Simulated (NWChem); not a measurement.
# the pair CH2BrN···BH2SCl: a chain of runs

Aim: a single-point energy (singlet CH4BBrClNS, B97-D/def2-SVP), then the energy (singlet CH2BrN, B97-D/def2-SVP), then a single-point energy (singlet BH2SCl, B97-D/def2-SVP), then a single-point energy (singlet CH2BrN, B97-D/def2-SVP), then a single-point energy (singlet BH2SCl, B97-D/def2-SVP) of CH4BBrClNS and its partners. 

Program for the calculation: NWChem 7.3.0.

**1. The molecule**

The species is CH4BBrClNS (10 atoms), meant as a singlet with charge 0. The two molecules were placed rigidly side by side, at 0.85 times their contact distance; the pair isn't optimised.

Bond lengths: N1–C2 1.245 Å, C2–Br3 1.897 Å, S6–B7 1.779 Å, B7–Cl8 1.745 Å, N1–H4 1.020 Å, C2–H5 1.090 Å, S6–H9 1.343 Å, B7–H10 1.189 Å. Angles: N1–C2–Br3 120.9°, S6–B7–Cl8 118.6°, N1–C2–H5 128.5°, Br3–C2–H5 110.6°, C2–N1–H4 110.9°, S6–B7–H10 122.1°, Cl8–B7–H10 119.3°, B7–S6–H9 96.0°.

**2. The energy at B97-D/def2-SVP (run 1)**

work.nw reads:

```
echo
start work
title "CH4BBrClNS"
memory total 2200 mb
geometry noautosym nocenter noautoz
   N     -0.878860    -0.426180     0.238040
   C      0.227140     0.083420    -0.020460
   Br     1.718240    -0.195280     1.118240
   H     -1.568560    -0.178580    -0.471260
   H      0.502040     0.716620    -0.864560
   S     -1.600480     2.910070    -0.904400
   B     -1.924130     2.461140    -2.594640
   Cl    -3.550090     2.626640    -3.206600
   H     -0.289440     2.618340    -0.928990
   H     -1.070010     2.054450    -3.314450
end
basis spherical bse
   * library def2-SVP
end
dft
   xc becke97-d
   grid fine
   convergence energy 1e-08
   maxiter 100
   mulliken
   noprint "final vectors analysis"
end
task dft energy
```

The run is started by

```sh
$ nwchem work.nw > work.out
```

What it wrote:

```text
[...]
          Wavefunction type:  closed shell.
          No. of atoms     :    10
          No. of electrons :    90
[...]
          Charge           :     0
          Spin multiplicity:     1
[...]
          AO basis - number of functions:   130
[...]
              XC Information
              --------------
                   Becke 97-D Method XC Functional
                  Becke 1997-D Exchange Functional  1.000
                Becke 1997-D Correlation Potential  1.000
[...]
 d= 0,ls=0.0,diis     1  -3553.1664501614 -4.02D+03  1.63D-02  1.03D+00     2.4
[...]
 d= 0,ls=0.0,diis    11  -3553.3075476305 -6.50D-09  5.15D-07  5.43D-09    20.6
         Total DFT energy =    -3553.307547630508
      One electron energy =    -5855.954173577214
           Coulomb energy =     2002.562327482741
    Exchange-Corr. energy =     -164.549644138011
 Nuclear repulsion energy =      464.643044606716
    Dispersion correction =       -0.009102004739
[...]
      Total Density - Mulliken Population Analysis
     ---------------------------------------------
    Atom       Charge   Shell Charges
 -----------   ------   -------------------------------------------------------
    1 N    7     7.06   1.99  1.05  0.50  2.36  1.14  0.03
    2 C    6     6.06   1.99  0.96  0.25  2.01  0.80  0.06
    3 Br  35    35.05   2.00  2.00  1.99  1.49  0.48  6.00  5.98  2.41  2.67  8.24  1.70  0.10
    4 H    1     0.88   0.73  0.11  0.05
    5 H    1     0.95   0.76  0.17  0.02
    6 S   16    16.00   2.00  1.98  1.28  0.55  5.93  1.86  2.34  0.05
    7 B    5     5.03   1.99  0.85  0.12  1.55  0.43  0.09
    8 Cl  17    17.04   2.00  1.98  1.29  0.65  5.93  2.20  2.97  0.02
    9 H    1     0.92   0.73  0.15  0.03
   10 H    1     0.99   0.76  0.22  0.02
[...]
```

Wall time 21 s (1 thread of AMD EPYC 9R45 (Zen 5), shared host); peak memory 0.13 GiB.

**3. CH2BrN: a single-point energy at B97-D/def2-SVP (run 2)**

geom.nw reads:

```
echo
start geom
memory 2200 mb
charge 0

geometry units angstroms noautosym nocenter noautoz
N     -0.878860    -0.426180     0.238040
C      0.227140     0.083420    -0.020460
Br     1.718240    -0.195280     1.118240
H     -1.568560    -0.178580    -0.471260
H      0.502040     0.716620    -0.864560
end

basis spherical bse
* library def2-SVP
end

dft
xc becke97-d
grid fine
convergence energy 1e-08
iterations 100
mulliken
print low
end

task dft energy
```

The run is started by

```sh
$ nwchem geom.nw > geom.out
```

What it wrote:

```text
[...]
 d= 0,ls=0.0,diis     1  -2668.9776405615 -2.82D+03  2.36D-02  6.59D-01     0.8
[...]
 d= 0,ls=0.0,diis    11  -2669.0638719182 -7.40D-10  1.65D-07  4.70D-11     6.0
         Total DFT energy =    -2669.063871918151
      One electron energy =    -4001.372293330755
           Coulomb energy =     1291.774429784985
    Exchange-Corr. energy =     -105.737160826237
 Nuclear repulsion energy =      146.272784438477
    Dispersion correction =       -0.001631984621
[...]
      Total Density - Mulliken Population Analysis
     ---------------------------------------------
    Atom       Charge   Shell Charges
 -----------   ------   -------------------------------------------------------
    1 N    7     7.07   1.99  1.05  0.51  2.36  1.14  0.03
    2 C    6     6.05   1.99  0.96  0.25  2.00  0.79  0.06
    3 Br  35    35.06   2.00  2.00  1.99  1.49  0.48  6.00  5.98  2.41  2.67  8.24  1.70  0.10
    4 H    1     0.88   0.73  0.11  0.05
    5 H    1     0.94   0.75  0.17  0.02
[...]
```

Run time: 6.6 s. Hardware: 1 thread of AMD EPYC 9R45 (Zen 5), shared host; peak memory 0.11 GiB.

**4. BH2SCl: a single-point energy at B97-D/def2-SVP (run 3)**

run.nw reads:

```
START run
TITLE "BClH2S energy"
memory stack 880 mb heap 220 mb global 1100 mb

GEOMETRY units angstroms noautosym nocenter noautoz
 S     -1.600480     2.910070    -0.904400
 B     -1.924130     2.461140    -2.594640
 Cl    -3.550090     2.626640    -3.206600
 H     -0.289440     2.618340    -0.928990
 H     -1.070010     2.054450    -3.314450
END

BASIS spherical bse
 S library def2-SVP
 B library def2-SVP
 Cl library def2-SVP
 H library def2-SVP
END

DFT
 xc becke97-d
 grid fine
 convergence energy 1e-08
 iterations 100
 mulliken
 noprint "final vectors analysis"
END

TASK dft energy
```

The run is started by

```sh
$ nwchem run.nw > run.out
```

What it wrote:

```text
[...]
          Wavefunction type:  closed shell.
          No. of atoms     :     5
          No. of electrons :    40
[...]
          Charge           :     0
          Spin multiplicity:     1
[...]
          AO basis - number of functions:    60
[...]
              XC Information
              --------------
                   Becke 97-D Method XC Functional
                  Becke 1997-D Exchange Functional  1.000
                Becke 1997-D Correlation Potential  1.000
[...]
 d= 0,ls=0.0,diis     1   -884.1943357951 -1.00D+03  1.67D-02  3.26D-01     0.5
[...]
 d= 0,ls=0.0,diis    10   -884.2423390972 -2.39D-09  4.70D-07  7.31D-10     3.6
         Total DFT energy =     -884.242339097216
      One electron energy =    -1450.519946672097
           Coulomb energy =      509.112519396737
    Exchange-Corr. energy =      -58.812084984738
 Nuclear repulsion energy =      115.979436328452
    Dispersion correction =       -0.002263165571
[...]
      Total Density - Mulliken Population Analysis
     ---------------------------------------------
    Atom       Charge   Shell Charges
 -----------   ------   -------------------------------------------------------
    1 S   16    16.01   2.00  1.98  1.27  0.55  5.93  1.86  2.36  0.05
    2 B    5     5.02   1.99  0.85  0.12  1.55  0.43  0.09
    3 Cl  17    17.05   2.00  1.98  1.28  0.65  5.93  2.20  2.98  0.02
    4 H    1     0.92   0.73  0.16  0.03
    5 H    1     1.00   0.76  0.23  0.02
[...]
```

Run time: 4.2 s. Hardware: 1 thread of AMD EPYC 9R45 (Zen 5), shared host; peak memory 0.11 GiB.

**5. CH2BrN among ghost functions: the energy at B97-D/def2-SVP (with ghost functions) (run 4)**

sp.nw reads:

```
start sp
title "CH2BrN"
memory 2200 mb
charge 0

geometry units angstrom noautosym nocenter noautoz
  N       -0.878860      -0.426180       0.238040
  C        0.227140       0.083420      -0.020460
  Br       1.718240      -0.195280       1.118240
  H       -1.568560      -0.178580      -0.471260
  H        0.502040       0.716620      -0.864560
  bqS     -1.600480     2.910070    -0.904400
  bqB     -1.924130     2.461140    -2.594640
  bqCl    -3.550090     2.626640    -3.206600
  bqH     -0.289440     2.618340    -0.928990
  bqH     -1.070010     2.054450    -3.314450
end

basis spherical bse
  N library def2-SVP
  C library def2-SVP
  Br library def2-SVP
  H library def2-SVP
  bqS library S def2-SVP
  bqB library B def2-SVP
  bqCl library Cl def2-SVP
  bqH library H def2-SVP
end

dft
  xc becke97-d
  grid fine
  convergence energy 1e-08
  iterations 100
  mulliken
  noprint "final vectors analysis"
end

task dft
```

The run is started by

```sh
$ nwchem sp.nw > sp.out
```

What it wrote:

```text
[...]
          Wavefunction type:  closed shell.
          No. of atoms     :    10
          No. of electrons :    50
[...]
          Charge           :     0
          Spin multiplicity:     1
[...]
          AO basis - number of functions:   130
[...]
              XC Information
              --------------
                   Becke 97-D Method XC Functional
                  Becke 1997-D Exchange Functional  1.000
                Becke 1997-D Correlation Potential  1.000
[...]
 d= 0,ls=0.0,diis     1  -2668.9782684085 -2.82D+03  1.28D-02  6.60D-01     2.1
[...]
 d= 0,ls=0.0,diis     8  -2669.0645043564  4.96D-09  7.57D-06  1.18D-06    14.0
         Total DFT energy =    -2669.064504356443
      One electron energy =    -4001.354885181961
           Coulomb energy =     1291.755102125439
    Exchange-Corr. energy =     -105.735873753776
 Nuclear repulsion energy =      146.272784438477
    Dispersion correction =       -0.001631984621
[...]
      Total Density - Mulliken Population Analysis
     ---------------------------------------------
    Atom       Charge   Shell Charges
 -----------   ------   -------------------------------------------------------
    1 N    7     7.07   1.99  1.05  0.50  2.36  1.15  0.03
    2 C    6     6.05   1.99  0.96  0.25  2.00  0.79  0.06
    3 Br  35    35.06   2.00  2.00  1.99  1.49  0.48  6.00  5.98  2.41  2.67  8.24  1.70  0.10
    4 H    1     0.88   0.73  0.10  0.05
    5 H    1     0.93   0.75  0.15  0.02
    6 X    0     0.00   0.00  0.00 -0.00  0.00  0.00 -0.00  0.00  0.00
    7 X    0     0.00   0.00 -0.00  0.00 -0.00  0.00 -0.00
    8 X    0    -0.00  -0.00 -0.00  0.00 -0.00 -0.00  0.00 -0.00 -0.00
    9 X    0     0.00  -0.00  0.00  0.00
   10 X    0     0.00  -0.00  0.00 -0.00
[...]
```

Run time: 15 s. Hardware: 1 thread of AMD EPYC 9R45 (Zen 5), shared host; peak memory 0.12 GiB.

**6. BH2SCl among ghost functions: the energy at B97-D/def2-SVP (with ghost functions) (run 5)**

bclh2s.nw reads:

```
start bclh2s
title "BClH2S energy"
memory total 2200 mb
geometry noautosym nocenter noautoz
   S    -1.600480    2.910070   -0.904400
   B    -1.924130    2.461140   -2.594640
   Cl   -3.550090    2.626640   -3.206600
   H    -0.289440    2.618340   -0.928990
   H    -1.070010    2.054450   -3.314450
   bqN     -0.878860    -0.426180     0.238040
   bqC      0.227140     0.083420    -0.020460
   bqBr     1.718240    -0.195280     1.118240
   bqH     -1.568560    -0.178580    -0.471260
   bqH      0.502040     0.716620    -0.864560
end
basis spherical bse
   S library def2-SVP
   B library def2-SVP
   Cl library def2-SVP
   H library def2-SVP
   bqN library N def2-SVP
   bqC library C def2-SVP
   bqBr library Br def2-SVP
   bqH library H def2-SVP
end
dft
   xc becke97-d
   grid fine
   convergence energy 1e-08
   iterations 100
   mulliken
   print low
end
task dft energy
```

The run is started by

```sh
$ nwchem bclh2s.nw > bclh2s.out
```

What it wrote:

```text
[...]
 d= 0,ls=0.0,diis     1   -884.1955904608 -1.00D+03  7.72D-03  3.28D-01     1.9
[...]
 d= 0,ls=0.0,diis    10   -884.2435748874 -2.04D-09  2.28D-07  7.67D-10    16.3
         Total DFT energy =     -884.243574887368
      One electron energy =    -1450.468923933042
           Coulomb energy =      509.056476512998
    Exchange-Corr. energy =      -58.808300630205
 Nuclear repulsion energy =      115.979436328452
    Dispersion correction =       -0.002263165571
[...]
      Total Density - Mulliken Population Analysis
     ---------------------------------------------
    Atom       Charge   Shell Charges
 -----------   ------   -------------------------------------------------------
    1 S   16    16.01   2.00  1.98  1.27  0.55  5.93  1.86  2.36  0.05
    2 B    5     5.01   1.99  0.85  0.11  1.55  0.42  0.09
    3 Cl  17    17.05   2.00  1.98  1.28  0.65  5.93  2.20  2.98  0.02
    4 H    1     0.90   0.73  0.15  0.03
    5 H    1     1.00   0.76  0.23  0.02
    6 X    0    -0.00  -0.00  0.00 -0.00 -0.00 -0.00  0.00
    7 X    0     0.00   0.00 -0.00  0.00 -0.00  0.00  0.00
    8 X    0    -0.00  -0.00 -0.00 -0.00  0.00 -0.00  0.00 -0.00  0.00 -0.00 -0.00  0.00 -0.00
    9 X    0     0.01   0.00  0.01  0.00
   10 X    0     0.01  -0.00  0.01  0.00
[...]
```

It took 17 s on 1 thread of AMD EPYC 9R45 (Zen 5), shared host; peak memory 0.12 GiB.

**7. Outcome**

| quantity | value |
| --- | --- |
| run 1, B97-D/def2-SVP: total energy | -3553.30755 Eh |
| run 1, B97-D/def2-SVP: dipole moment | 2.04 D |
| run 1, B97-D/def2-SVP: dispersion energy | -23.90 kJ/mol |
| CH2BrN: total energy | -2669.06387 Eh |
| CH2BrN: dispersion energy | -4.28 kJ/mol |
| BH2SCl: total energy | -884.24234 Eh |
| BH2SCl: dipole moment | 1.47 D |
| BH2SCl: dispersion energy | -5.94 kJ/mol |
| CH2BrN among ghost functions: total energy | -2669.06450 Eh |
| CH2BrN among ghost functions: dipole moment | 2.34 D |
| CH2BrN among ghost functions: dispersion energy | -4.28 kJ/mol |
| BH2SCl among ghost functions: total energy | -884.24357 Eh |
| BH2SCl among ghost functions: dispersion energy | -5.94 kJ/mol |
| interaction energy of the rigid parts CH2BrN and BH2SCl (parts in their own basis; closest atoms 2.06 Å apart) | -0.036 eV |
| interaction energy of the rigid parts CH2BrN and BH2SCl (parts in the whole basis, counterpoise; closest atoms 2.06 Å apart) | 0.014 eV |

The interaction energy of the rigid parts CH2BrN and BH2SCl (parts in their own basis; closest atoms 2.06 Å apart) is −0.04 eV (−3.5 kJ/mol). Without counterpoise this holds the superposition error of the basis. The interaction energy of the rigid parts CH2BrN and BH2SCl (parts in the whole basis, counterpoise; closest atoms 2.06 Å apart) is 0.01 eV (0.3 kcal/mol). The basis-set superposition error is 4.9 kJ/mol. It is larger than the uncorrected attraction, which is thus an artefact of the basis. Mulliken charges (CH2BrN) run from -0.07 on N1 to +0.12 on H4; they depend strongly on the basis.
